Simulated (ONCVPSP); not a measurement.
# Pseudopotential generation for Cu: ONCV, LDA (Perdew-Wang 92)

Do these settings give a usable potential? It is generated, then checked for transferability, scattering, ghosts and hardness.

Method: ONCVPSP 4.0.1.1 (patched build), LDA (Perdew-Wang 92), scalar-relativistic.

## Step 1: The design

The settings as typed:

```
element                 : copper (Cu, Z = 29)
type                    : optimised norm-conserving Vanderbilt (ONCV)
frozen core             : [Ne]
valence charge          : 19
reference configuration : 3s2 3p6 3d9 4s2
partial waves           : 3s+4s: rc 1.40 bohr, ncon 3, nbas 7, qcut 7.1 1/bohr, 2 projectors; 3p: rc 0.70 bohr, ncon 4, nbas 8, qcut 11.6 1/bohr, 3 projectors, debl 0.6 Ha; 3d: rc 1.10 bohr, ncon 3, nbas 7, qcut 14.9 1/bohr, 2 projectors, debl 2.5 Ha
local potential         : polynomial inside 0.50 bohr (lpopt 5, dvloc0 0 Ha)
core correction         : Teter function, fcfact 2.25, rcfact 1.2
```

The outer shells as boxes (Hund's rule for the drawing; the calculation is spin-unpolarised):

```
[Ne] core
3s [↑↓]
3p [↑↓][↑↓][↑↓]
3d [↑↓][↑↓][↑↓][↑↓][↑ ]
4s [↑↓]
```

An earlier all-electron run gives the scale for the radii.

All-electron outer shells of the reference configuration (LDA (PZ), scalar-relativistic, ld1.x):

```json
{"shell": "2p", "level (eV)": "-922.16", "outermost node (bohr)": "–", "outermost maximum (bohr)": "0.16"}
{"shell": "3s", "level (eV)": "-119.41", "outermost node (bohr)": "0.29", "outermost maximum (bohr)": "0.61"}
{"shell": "3p", "level (eV)": "-77.17", "outermost node (bohr)": "0.26", "outermost maximum (bohr)": "0.62"}
{"shell": "3d", "level (eV)": "-9.79", "outermost node (bohr)": "–", "outermost maximum (bohr)": "0.60"}
{"shell": "4s", "level (eV)": "-6.05", "outermost node (bohr)": "0.88", "outermost maximum (bohr)": "2.13"}
{"shell": "4p", "level (eV)": "-1.29", "outermost node (bohr)": "0.96", "outermost maximum (bohr)": "3.07"}
```

## Step 2: Generation

File Cu.dat:

```
# ATOM AND REFERENCE CONFIGURATION
# atsym  z   nc   nv     iexc    psfile
  Cu 29.00    3    4  -001012      upf
#
#   n    l    f
    1    0    2.00
    2    0    2.00
    2    1    6.00
    3    0    2.00
    3    1    6.00
    3    2    9.00
    4    0    2.00
#
# PSEUDOPOTENTIAL AND OPTIMIZATION
# lmax
    2
#
#   l,   rc,      ep,       ncon, nbas, qcut
    0    1.40    0.00    3    7    7.10
    1    0.70    0.00    4    8   11.60
    2    1.10    0.00    3    7   14.90
#
# LOCAL POTENTIAL
# lloc, lpopt,  rc(5),   dvloc0
    4    5    0.50    0.00
#
# VANDERBILT-KLEINMAN-BYLANDER PROJECTORs
# l, nproj, debl
    0    2    1.90
    1    3    0.60
    2    2    2.50
#
# MODEL CORE CHARGE
# icmod, fcfact, rcfact
    3    2.25    1.20
#
# LOG DERIVATIVE ANALYSIS
# epsh1, epsh2, depsh
   -6.00    5.00    0.04
#
# OUTPUT GRID
# rlmax, drl
    6.00    0.01
#
# TEST CONFIGURATIONS
# ncnf
    4
# nvcnf
#   n    l    f
    4
    3    0    2.00
    3    1    6.00
    3    2   10.00
    4    0    1.00
#
    4
    3    0    2.00
    3    1    6.00
    3    2   10.00
    4    0    0.00
#
    4
    3    0    2.00
    3    1    6.00
    3    2    9.00
    4    0    0.00
#
    4
    3    0    2.00
    3    1    6.00
    3    2    9.00
    4    0    1.00
#
```

The run is started by

```
$ oncvpsp.x < Cu.dat > Cu.out
```

The output, Cu.out (without the consistency checks and plot data):

```text
ONCVPSP  (Optimized Norm-Conservinng Vanderbilt PSeudopotential)
scalar-relativistic version 4.0.1.1, modified

#   n    l    f        energy (Ha)
    1    0    2.00    -3.2481129E+02
    2    0    2.00    -3.9181294E+01
    2    1    6.00    -3.3888387E+01
    3    0    2.00    -4.3884066E+00
    3    1    6.00    -2.8360573E+00
    3    2    9.00    -3.5991576E-01
    4    0    2.00    -2.2200894E-01

Reference configufation results
  iterations    32
  all-electron total energy (Ha)   -1.65218958D+03

Begin loop to  construct optimized pseudo wave functions
and semi-local pseudopoentials for all angular momenta

Calculating optimized projector #   1

 for l=   0

    Fraction of norm inside rc  0.981667
    Optimizing pswf for qcut=   7.11 a_B^-1,  ecut=  25.28 Ha
    Residual kinetic energy error=  1.60D-06 Ha

    Energy error per electron        Cutoff
         Ha          eV             Ha
         0.01000     0.27211       13.45
         0.00100     0.02721       17.39
         0.00010     0.00272       20.63
         0.00001     0.00027       23.14

Calculating optimized projector #   2

 for l=   0

    Fraction of norm inside rc  0.071654
    Optimizing pswf for qcut=   7.11 a_B^-1,  ecut=  25.28 Ha
    Residual kinetic energy error=  1.17D-05 Ha

    Energy error per electron        Cutoff
         Ha          eV             Ha
         0.01000     0.27211        9.33
         0.00100     0.02721       13.13
         0.00010     0.00272       16.29
         0.00001     0.00027       27.07

WARNING wellstate: negative energy specified for n= 4 l=  1
WARNING scattering state with energy  0.25000000
WARNING will be used for the first projector

   Wellstate for l =  1  n =  4
     eigenvalue =   0.2500
     asymptotic potential =   0.7500
     half-point radius =  3.1933

   Wellstate for l =  1  n =  5
     eigenvalue =   0.8500
     asymptotic potential =   1.3500
     half-point radius =  4.6135

Calculating optimized projector #   1

 for l=   1

    Fraction of norm inside rc  0.491756
    Optimizing pswf for qcut=  11.60 a_B^-1,  ecut=  67.29 Ha
    Residual kinetic energy error=  1.87D-03 Ha

    Energy error per electron        Cutoff
         Ha          eV             Ha
         0.01000     0.27211       33.89
         0.00100     0.02721      109.37
         0.00010     0.00272      378.10
         0.00001     0.00027      441.89

Calculating optimized projector #   2

 for l=   1

    Fraction of norm inside rc  0.033434
    Optimizing pswf for qcut=  11.60 a_B^-1,  ecut=  67.29 Ha
    Residual kinetic energy error=  1.85D-04 Ha

    Energy error per electron        Cutoff
         Ha          eV             Ha
         0.01000     0.27211       25.47
         0.00100     0.02721       35.47
         0.00010     0.00272       82.79
         0.00001     0.00027      489.73

Calculating optimized projector #   3

 for l=   1

    Fraction of norm inside rc  0.020776
    Optimizing pswf for qcut=  11.60 a_B^-1,  ecut=  67.29 Ha
    Residual kinetic energy error=  1.19D-04 Ha

    Energy error per electron        Cutoff
         Ha          eV             Ha
         0.01000     0.27211       24.06
         0.00100     0.02721       33.96
         0.00010     0.00272       70.41
         0.00001     0.00027      334.02

   Wellstate for l =  2  n =  5
     eigenvalue =   2.1401
     asymptotic potential =   2.6401
     half-point radius =  3.3846

Calculating optimized projector #   1

 for l=   2

    Fraction of norm inside rc  0.700119
    Optimizing pswf for qcut=  14.92 a_B^-1,  ecut= 111.24 Ha
    Residual kinetic energy error=  9.14D-07 Ha

    Energy error per electron        Cutoff
         Ha          eV             Ha
         0.01000     0.27211       69.64
         0.00100     0.02721       82.96
         0.00010     0.00272       93.20
         0.00001     0.00027      101.59

Calculating optimized projector #   2

 for l=   2

    Fraction of norm inside rc  0.056368
    Optimizing pswf for qcut=  14.92 a_B^-1,  ecut= 111.24 Ha
    Residual kinetic energy error=  5.21D-07 Ha

    Energy error per electron        Cutoff
         Ha          eV             Ha
         0.01000     0.27211       62.67
         0.00100     0.02721       79.15
         0.00010     0.00272       91.27
         0.00001     0.00027      100.68

Construct Vanderbilt / Kleinmman-Bylander projectors

B matrix Hermiticity error, ll=   0
   1   2    4.8180E-04

  Orthonormal projector coefficients  2.8367E+01  2.0370E+00

B matrix Hermiticity error, ll=   1
   1   2    4.1812E-04
   1   3   -4.0384E-04
   2   3    1.9605E-05

  Orthonormal projector coefficients -5.0144E+02  2.4713E+01  6.2532E+00

B matrix Hermiticity error, ll=   2
   1   2   -2.7763E-04

  Orthonormal projector coefficients -8.0705E+00 -5.7704E+00

Model core correction analysis
  based on d2Exc/dn_idn_j

d2excae - all-electron derivatives

   -4.166468D-02   -3.910085D-02   -2.952455D-02   -2.135899D-03
   -3.910096D-02   -3.766729D-02   -2.896135D-02   -2.576090D-03
   -2.952481D-02   -2.896152D-02   -2.639540D-02   -6.601762D-03
   -2.135898D-03   -2.576037D-03   -6.600611D-03   -2.995410D-02

d2excps - pseudofunction derivatives with no core correction

   -5.285000D-02   -4.189948D-02   -3.257929D-02   -2.997570D-03
   -4.190015D-02   -4.023783D-02   -3.286075D-02   -2.717788D-03
   -3.257972D-02   -3.286093D-02   -2.890378D-02   -6.667772D-03
   -2.997817D-03   -2.717739D-03   -6.666623D-03   -3.001147D-02

rms 2nd derivative error    3.573259E-03

rmatch, rhocmatch    0.3521   76.9292

Teter function model core charge with specified parameters

d2excps - pseudofunction derivatives with core correction

   -4.530182D-02   -3.970384D-02   -3.149562D-02   -2.510093D-03
   -3.970392D-02   -3.931268D-02   -3.232245D-02   -2.582172D-03
   -3.149582D-02   -3.232261D-02   -2.856691D-02   -6.602761D-03
   -2.510106D-03   -2.582117D-03   -6.601611D-03   -2.997984D-02

rms 2nd derivative error    1.803180E-03

Pseudoatom total energy -196.050731

Diagnostic tests using Vanderbilt-Kleinman-Bylander pseudopotentials
  1 or more projectors used as specified by nproj input data

   l    rcore       rmatch      e in        delta e   norm test  slope test

   0   1.4020244   1.4445929  -4.3884066   0.0000069   1.0002328   1.0002014
   0   1.4020244   1.4445929  -0.2220089   0.0000104   1.0000605   1.0000033

   1   0.7004704   0.7217382  -2.8360573  -0.0000904   1.0002245   1.0003516
   1   0.7004704   0.7217382   0.2500000   0.0000710   1.0005821   1.0005821
   1   0.7004704   0.7217382   0.8500000   0.0000750   1.0006146   1.0006146

   2   1.1036626   1.1371722  -0.3599158  -0.0000197   1.0001317   1.0001256
   2   1.1036626   1.1371722   2.1400842   0.0000025   1.0003906   1.0003906

 Testing for bound ghosts
   n   l    E NL Schr. Eq   E Basis Diag.   E Cutoff

   1   0       -4.388400       -4.388321     97.15
   2   0       -0.221999       -0.141155     97.15

       1                      -21.376385    803.19  WARNING - GHOST(-)
   2   1       -2.836148       -2.819446    803.19

   3   2       -0.359935       -0.350552    211.86

 Testing for highly-localized positive-energy ghosts
       l    <radius>/rc     E Basis Diag.   E Cutoff

       0        0.577154        4.857121     97.15  WARNING - GHOST(+)

Test configuration 0

   n   l     f        eae           eps        diff
   1   0  2.0000 -324.81129017
   2   0  2.0000  -39.18129372
   2   1  6.0000  -33.88838731
   3   0  2.0000   -4.38840659   -4.38839971    6.88D-06
   3   1  6.0000   -2.83605726   -2.83614771   -9.04D-05
   3   2  9.0000   -0.35991576   -0.35993549   -1.97D-05
   4   0  2.0000   -0.22200894   -0.22199851    1.04D-05

    Total energies and differences
      AE_ref= -1.65218958D+03  AE_tst= -1.65218958D+03  dif=  0.00D+00
      PS_ref= -1.96050731D+02  PS_tst= -1.96050731D+02  dif= -5.68D-13
      PSP excitation error=  5.68D-13

Test configuration 1

   n   l     f        eae           eps        diff
   1   0  2.0000 -324.61996195
   2   0  2.0000  -38.96871653
   2   1  6.0000  -33.67802090
   3   0  2.0000   -4.19494765   -4.19389683    1.05D-03
   3   1  6.0000   -2.64713068   -2.64640151    7.29D-04
   3   2 10.0000   -0.19566612   -0.19576414   -9.80D-05
   4   0  1.0000   -0.17853985   -0.17837527    1.65D-04

    Total energies and differences
      AE_ref= -1.65218958D+03  AE_tst= -1.65226354D+03  dif= -7.40D-02
      PS_ref= -1.96050731D+02  PS_tst= -1.96124841D+02  dif= -7.41D-02
      PSP excitation error=  1.56D-04

Test configuration 2

   n   l     f        eae           eps        diff
   1   0  2.0000 -324.93950587
   2   0  2.0000  -39.27851046
   2   1  6.0000  -33.98869132
   3   0  2.0000   -4.51415194   -4.51254638    1.61D-03
   3   1  6.0000   -2.96742625   -2.96625335    1.17D-03
   3   2 10.0000   -0.51474213   -0.51485403   -1.12D-04

    Total energies and differences
      AE_ref= -1.65218958D+03  AE_tst= -1.65195377D+03  dif=  2.36D-01
      PS_ref= -1.96050731D+02  PS_tst= -1.95815365D+02  dif=  2.35D-01
      PSP excitation error=  4.43D-04

Test configuration 3

   n   l     f        eae           eps        diff
   1   0  2.0000 -325.56606652
   2   0  2.0000  -39.91728589
   2   1  6.0000  -34.62600406
   3   0  2.0000   -5.13741963   -5.13751615   -9.65D-05
   3   1  6.0000   -3.58579148   -3.58562722    1.64D-04
   3   2  9.0000   -1.10195248   -1.10244427   -4.92D-04

    Total energies and differences
      AE_ref= -1.65218958D+03  AE_tst= -1.65115671D+03  dif=  1.03D+00
      PS_ref= -1.96050731D+02  PS_tst= -1.95017907D+02  dif=  1.03D+00
      PSP excitation error=  5.14D-05

Test configuration 4

   n   l     f        eae           eps        diff
   1   0  2.0000 -325.16106617
   2   0  2.0000  -39.52375954
   2   1  6.0000  -34.23148671
   3   0  2.0000   -4.73655869   -4.73647370    8.50D-05
   3   1  6.0000   -3.18461242   -3.18455537    5.70D-05
   3   2  9.0000   -0.70584087   -0.70602170   -1.81D-04
   4   0  1.0000   -0.51184258   -0.51177399    6.86D-05

    Total energies and differences
      AE_ref= -1.65218958D+03  AE_tst= -1.65182606D+03  dif=  3.64D-01
      PS_ref= -1.96050731D+02  PS_tst= -1.95687205D+02  dif=  3.64D-01
      PSP excitation error= -6.36D-08
```

Run time: 6.9 s. Hardware: 1 thread of Neoverse-N1, shared host.

The projector energies used in the p channel were -2.836, 0.250, 0.850 Ha; the program set a typed value aside.

All-electron and pseudo partial waves u(r) = r·R(r), from the program's wave files:

| r (bohr) | 3p AE | 3p PS |
| --- | --- | --- |
| 0.070 | -0.4855 | 0.0419 |
| 0.140 | -0.6442 | 0.1607 |
| 0.210 | -0.3366 | 0.3376 |
| 0.280 | 0.1378 | 0.5517 |
| 0.350 | 0.5815 | 0.7721 |
| 0.420 | 0.9139 | 0.9664 |
| 0.490 | 1.1225 | 1.1207 |
| 0.560 | 1.2249 | 1.2193 |
| 0.630 | 1.2467 | 1.2458 |
| 0.700 | 1.2131 | 1.2128 |
| 0.770 | 1.1448 | 1.1446 |
| 0.840 | 1.0568 | 1.0566 |
| 0.910 | 0.9600 | 0.9598 |
| 0.980 | 0.8615 | 0.8614 |
| 1.050 | 0.7659 | 0.7658 |
| 1.120 | 0.6759 | 0.6758 |
| 1.190 | 0.5930 | 0.5929 |
| 1.260 | 0.5178 | 0.5177 |
| 1.330 | 0.4503 | 0.4502 |
| 1.400 | 0.3904 | 0.3904 |
| 1.470 | 0.3376 | 0.3375 |
| 1.540 | 0.2913 | 0.2912 |
| 1.610 | 0.2508 | 0.2507 |
| 1.680 | 0.2156 | 0.2155 |
| 1.750 | 0.1850 | 0.1850 |
| 1.820 | 0.1587 | 0.1586 |

Densities times 4π (e/bohr³); a dash where the program caps the true core:

| r (bohr) | pseudo valence | true core | model core |
| --- | --- | --- | --- |
| 0.070 | 26.63 | – | 158.7 |
| 0.210 | 45.16 | – | 77.7 |
| 0.350 | 75.6 | 79.72 | 16.54 |
| 0.490 | 81.21 | 6.681 | 1.025 |
| 0.630 | 58.2 | 0.5175 | 0.0002063 |
| 0.770 | 32.47 | 0.03945 | 0.00131 |
| 0.910 | 17.01 | 0.003042 | 0.0001556 |
| 1.050 | 9.081 | 0.0002378 | 8.009e-07 |
| 1.190 | 5.019 | 1.887e-05 | 1.014e-05 |
| 1.330 | 2.911 | 1.563e-06 | 0 |
| 1.470 | 1.794 | 1e-07 | 0 |
| 1.610 | 1.174 | 0 | 0 |
| 1.750 | 0.8121 | 0 | 0 |

## Step 3: Transferability, from the output's test configurations

The tests as a table, with energies relative to 3s2 3p6 3d9 4s2.

| valence configuration | charge | ΔE all-electron (eV) | error AE − PS (meV) |
| --- | --- | --- | --- |
| 3s2 3p6 3d10 4s1 | 0 | -2.012 | +4.2 |
| 3s2 3p6 3d10 4s0 | +1 | 6.417 | +12 |
| 3s2 3p6 3d9 4s0 | +2 | 28.106 | +1.4 |
| 3s2 3p6 3d9 4s1 | +1 | 9.892 | 0.0 |

## Step 4: Logarithmic derivatives

Taken from the files of the generation run. The phase is arctan(r·R′/R) of the radial function R, unwrapped, with energies in Ha. A pole is an energy at which the radial function vanishes at the test radius. The pseudo phase is shifted by a multiple of π to meet the all-electron one at the reference energy. Levels narrower than the energy grid can be missing from the poles. The last column is the largest difference on the grid between −0.5 and +0.5 Ha.

| channel | radius (bohr) | reference (Ha) | poles AE | poles PS | window around the reference with phases within 0.05 rad (Ha) | largest difference near zero (rad) |
| --- | --- | --- | --- | --- | --- | --- |
| s | 1.42 | -0.22 | -4.15 | -4.15, 4.69 | below 4.3 | 0.001 |
| p | 0.71 | -2.84 | none | none | the whole range | 0.000 |
| d | 1.12 | -0.36 | 1.09 | 1.09 | the whole range | 0.000 |

Phases (rad) along the scan:

| E (Ha) | s AE | s PS | p AE | p PS |
| --- | --- | --- | --- | --- |
| -5.96 | 1.194 | 1.193 | -0.232 | -0.232 |
| -5.40 | 1.074 | 1.074 | -0.404 | -0.404 |
| -4.84 | 0.417 | 0.416 | -0.562 | -0.562 |
| -4.28 | -1.479 | -1.479 | -0.703 | -0.703 |
| -3.72 | -1.721 | -1.721 | -0.824 | -0.824 |
| -3.16 | -1.817 | -1.817 | -0.927 | -0.927 |
| -2.60 | -1.891 | -1.891 | -1.014 | -1.014 |
| -2.04 | -1.968 | -1.968 | -1.088 | -1.088 |
| -1.48 | -2.067 | -2.067 | -1.150 | -1.150 |
| -0.92 | -2.211 | -2.211 | -1.204 | -1.204 |
| -0.36 | -2.445 | -2.445 | -1.250 | -1.250 |
| 0.20 | -2.845 | -2.845 | -1.290 | -1.290 |
| 0.76 | -3.404 | -3.407 | -1.325 | -1.325 |
| 1.32 | -3.879 | -3.884 | -1.357 | -1.357 |
| 1.88 | -4.164 | -4.172 | -1.385 | -1.385 |
| 2.44 | -4.331 | -4.342 | -1.410 | -1.410 |
| 3.00 | -4.437 | -4.452 | -1.433 | -1.433 |
| 3.56 | -4.510 | -4.532 | -1.454 | -1.454 |
| 4.12 | -4.563 | -4.602 | -1.474 | -1.474 |
| 4.68 | -4.605 | -4.710 | -1.492 | -1.492 |

## Step 5: Convergence and ghost test

From the same output: the cutoffs (Ha) at which the residual kinetic energy of the hardest occupied pseudo-wave falls to 1 and 0.1 mHa per electron are 109 Ha and 378 Ha.

The program's own ghost test: GHOST(-) flagged for p at -581.7 eV; GHOST(+) flagged for s at 132.2 eV.

Cutoff (Ha) at which the first wave of each channel reaches a given error (Ha per electron):

| error | s | p | d |
| --- | --- | --- | --- |
| 1.0e-02 | 13.4 | 33.9 | 69.6 |
| 3.2e-03 | 15.5 | 54.6 | 76.6 |
| 1.0e-03 | 17.4 | 109.4 | 83.0 |
| 3.2e-04 | 19.1 | 249.0 | 88.3 |
| 1.0e-04 | 20.6 | 378.1 | 93.2 |
| 3.2e-05 | 21.9 | 412.6 | 97.8 |
| 1.0e-05 | 23.1 | 441.9 | 101.6 |

## Step 6: Outcome

| quantity | value |
| --- | --- |
| cutoffs for 1 and 0.1 mHa per electron, occupied waves | 109 Ha and 378 Ha |
| bound ghosts | p at -581.68 eV |
| GHOST(+) flags | s at 132 eV |
| largest test error (AE − PS) | +12 meV, for 3s2 3p6 3d10 4s0 |
| largest phase difference near zero energy, channels read | 0.001 rad |
| rms error of d²Exc/dn², without and with the model core | 3.57 and 1.80 mHa |
| projector energies reset by the program | p: -2.836, 0.250, 0.850 Ha |

A bound ghost (p) makes it unfit for use: electrons can fall into a state that the atom doesn't have. The worst unpolarised test, 3s2 3p6 3d10 4s0, is off by 12 meV on 6.4 eV; by total energies transferability rates as good. Atomic tests can pass in spite of a ghost, since they solve only for the levels asked. The potential is very hard: the looser tolerance needs 109 Ha. The tighter tolerance needs 378 Ha, and converged work needs a cutoff nearer that. At the looser tolerance the 3p wave is the slowest; 3d needs 83 Ha. Near zero energy the phases of the channels with partial waves agree within 0.001 rad. The program also flags highly localised states, GHOST(+) (s). All of this concerns the isolated atom, not yet a solid.
